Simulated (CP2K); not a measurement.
**PM6 run of SnH3Br (SMILES [H][Sn]([H])([H])[Br])**

What is the energy difference between two shapes of SnH3Br at PM6? 

Program for the calculation: CP2K 2026.2.

2 further runs of the same task are left out: 2 set aside as unsound or not needed.

## 1. The structure to begin with

SnH3Br: 5 atoms, total charge 0, spin state singlet. SMILES: `[H][Sn]([H])([H])[Br]`. The shape comes from GFN2-xTB, which is rough for such elements, and wasn't checked as a minimum.

Bond lengths: Sn1–Br2 2.455 Å, Sn1–H3 1.674 Å, Sn1–H4 1.673 Å, Sn1–H5 1.674 Å. Angles: Br2–Sn1–H3 106.7°, Br2–Sn1–H4 106.8°, Br2–Sn1–H5 106.8°, H3–Sn1–H4 112.0°, H3–Sn1–H5 112.0°, H4–Sn1–H5 112.1°.

## 2. The energy at PM6

molecule.pdb

```
HETATM    1 Sn   MOL A   1      -0.002   0.002  -0.201  1.00  0.00          SN
HETATM    2 Br   MOL A   1       0.013  -0.021   2.254  1.00  0.00          BR
HETATM    3 H    MOL A   1       1.598   0.011  -0.693  1.00  0.00           H
HETATM    4 H    MOL A   1      -0.809   1.392  -0.667  1.00  0.00           H
HETATM    5 H    MOL A   1      -0.801  -1.384  -0.693  1.00  0.00           H
END
```

mol.inp

```
&GLOBAL
  PROJECT_NAME mol
  RUN_TYPE ENERGY
  PRINT_LEVEL MEDIUM
&END GLOBAL
&FORCE_EVAL
  METHOD QUICKSTEP
  &DFT
    # Quickstep
    &QS
      METHOD PM6
      EPS_DEFAULT 1.0E-10
      &SE
        &COULOMB
          CUTOFF [angstrom] 50
          RC_RANGE [angstrom] 0
        &END COULOMB
        &EXCHANGE
          CUTOFF [angstrom] 50
          RC_RANGE [angstrom] 0
        &END EXCHANGE
      &END SE
    &END QS
    &POISSON
      PERIODIC NONE
      POISSON_SOLVER ANALYTIC
    &END POISSON
    # self-consistent field
    &SCF
      SCF_GUESS ATOMIC
      EPS_SCF 1.0E-06
      MAX_SCF 80
      &DIAGONALIZATION
        ALGORITHM STANDARD
      &END DIAGONALIZATION
      &MIXING
        METHOD DIRECT_P_MIXING
        ALPHA 0.4
      &END MIXING
    &END SCF
    &PRINT
      &MOMENTS
        PERIODIC F
        REFERENCE COM
        MAX_MOMENT 1
      &END MOMENTS
      &MO ON
        ENERGIES T
        OCCUPATION_NUMBERS T
        NDIGITS 6
        &EACH
          QS_SCF 0
        &END EACH
        ADD_LAST NUMERIC
      &END MO
      &HIRSHFELD OFF
      &END HIRSHFELD
    &END PRINT
  &END DFT
  # structure
  &SUBSYS
    &CELL
      ABC 12.4 12.8 12.9
      PERIODIC NONE
    &END CELL
    &TOPOLOGY
      COORD_FILE_NAME molecule.pdb
      COORD_FILE_FORMAT PDB
      CONN_FILE_FORMAT OFF
      &CENTER_COORDINATES
      &END CENTER_COORDINATES
    &END TOPOLOGY
  &END SUBSYS
&END FORCE_EVAL
```

Launch:

```
$ OMP_NUM_THREADS=1 cp2k.psmp mol.inp > mol.out
```

Output:

```text
CP2K| version string:                                       CP2K version 2026.2
[...]
 GLOBAL| Method name                                                        CP2K
[...]
 GLOBAL| Run type                                                         ENERGY
[...]
                             - Atoms:                                          5
[...]
                             - Spherical basis functions:                     16
[...]
 Number of electrons:                                                         14
[...]
     1 P_Mix/Diag. 0.40E+00    0.0     0.79727199       -10.5583459141 -1.06E+01
[...]
    15 DIIS/Diag.  0.13E-06    0.0     0.00000059       -12.5898778827 -4.36E-12
  *** SCF run converged in    15 steps ***
  Core-core repulsion energy [eV]:                            323.32170649464865
  Core Hamiltonian energy [eV]:                              -517.39214403429025
  Two-electron integral energy [eV]:                         -297.03512446884667
  Electronic energy [eV]:                                    -665.90970626871353
  Total energy [eV]:                                         -342.58799977406488
  Atomic reference energy [eV]:                               343.10970777373211
  Heat of formation [kcal/mol]:                                12.03087323381411
[...]
 SE_DIPOLE| Moment [Debye]          0.02216681      -0.03182879       3.37384987
 SE_DIPOLE| Derivative [a.u.]       0.00000000       0.00000000       0.00000000
 ENERGY| Total FORCE_EVAL ( QS ) energy [hartree]            -12.589877882727450
[...]
```

Wall time 0.4 s (1 thread of Arm Neoverse N1, shared host); peak memory 0.14 GiB.

## 3. The distorted shape at the same level

molecule.pdb

```
HETATM    1 Sn   MOL A   1      -0.004   0.015  -0.231  1.00  0.00          SN
HETATM    2 Br   MOL A   1      -0.025  -0.013   2.233  1.00  0.00          BR
HETATM    3 H    MOL A   1       1.587   0.025  -0.705  1.00  0.00           H
HETATM    4 H    MOL A   1      -0.785   1.368  -0.634  1.00  0.00           H
HETATM    5 H    MOL A   1      -0.775  -1.385  -0.675  1.00  0.00           H
END
```

mol.inp

```
&GLOBAL
    PROJECT mol
    RUN_TYPE ENERGY
    PRINT_LEVEL MEDIUM
&END

&FORCE_EVAL
    METHOD QS
    &DFT
        &QS
            METHOD PM6
            EPS_DEFAULT 1.0E-10
            &SE
                &COULOMB
                    CUTOFF [angstrom] 50
                    RC_RANGE [angstrom] 0
                &END
                &EXCHANGE
                    CUTOFF [angstrom] 50
                    RC_RANGE [angstrom] 0
                &END
            &END
        &END
        &POISSON
            PERIODIC NONE
            POISSON_SOLVER ANALYTIC
        &END
        &SCF
            SCF_GUESS ATOMIC
            EPS_SCF 1.0E-06
            MAX_SCF 80
            &DIAGONALIZATION
                ALGORITHM STANDARD
            &END
            &MIXING
                METHOD DIRECT_P_MIXING
                ALPHA 0.4
            &END
        &END
        &PRINT
            &MOMENTS
                PERIODIC F
                REFERENCE COM
                MAX_MOMENT 1
            &END
            &MO ON
                ENERGIES T
                OCCUPATION_NUMBERS T
                NDIGITS 6
                &EACH
                    QS_SCF 0
                &END
                ADD_LAST NUMERIC
            &END
            &HIRSHFELD OFF
            &END
        &END
    &END
    &SUBSYS
        &CELL
            ABC 12.4 12.8 12.9
            PERIODIC NONE
        &END
        &TOPOLOGY
            COORD_FILE_NAME molecule.pdb
            COORD_FILE_FORMAT PDB
            CONN_FILE_FORMAT OFF
            &CENTER_COORDINATES
            &END
        &END
    &END
&END
```

Launch:

```
$ OMP_NUM_THREADS=1 cp2k.psmp -i mol.inp -o mol.out
```

Output:

```text
CP2K| version string:                                       CP2K version 2026.2
[...]
 GLOBAL| Method name                                                        CP2K
[...]
 GLOBAL| Run type                                                         ENERGY
[...]
                             - Atoms:                                          5
[...]
                             - Spherical basis functions:                     16
[...]
 Number of electrons:                                                         14
[...]
     1 P_Mix/Diag. 0.40E+00    0.0     0.79954374       -10.5307180548 -1.05E+01
[...]
    15 DIIS/Diag.  0.16E-06    0.0     0.00000059       -12.5865076629 -5.13E-12
  *** SCF run converged in    15 steps ***
  Core-core repulsion energy [eV]:                            325.57784476955027
  Core Hamiltonian energy [eV]:                              -518.06643646186717
  Two-electron integral energy [eV]:                         -300.01539947308396
  Electronic energy [eV]:                                    -668.07413619840906
  Total energy [eV]:                                         -342.49629142885880
  Atomic reference energy [eV]:                               343.10970777373211
  Heat of formation [kcal/mol]:                                14.14571808258151
[...]
 SE_DIPOLE| Moment [Debye]         -0.02604248      -0.04983623       3.54647126
 SE_DIPOLE| Derivative [a.u.]       0.00000000       0.00000000       0.00000000
 ENERGY| Total FORCE_EVAL ( QS ) energy [hartree]            -12.586507662907337
[...]
```

Wall time 0.4 s (1 thread of Arm Neoverse N1, shared host); peak memory 0.14 GiB.

## 4. Results

At PM6:

| quantity | value |
| --- | --- |
| first shape: total energy | -12.58988 Eh |
| first shape: dipole moment | 3.37 D |
| first shape: HOMO energy | -10.28 eV |
| first shape: heat of formation | 12.0 kcal/mol |
| distorted shape: total energy | -12.58651 Eh |
| distorted shape: dipole moment | 3.55 D |
| distorted shape: HOMO energy | -10.25 eV |
| distorted shape: heat of formation | 14.1 kcal/mol |
| energy change with the atoms displaced | 0.092 eV |

In words: With the atoms displaced the energy rises by 0.09 eV (2.1 kcal/mol). The first shape isn't relaxed at this level, so the change isn't measured from a minimum.
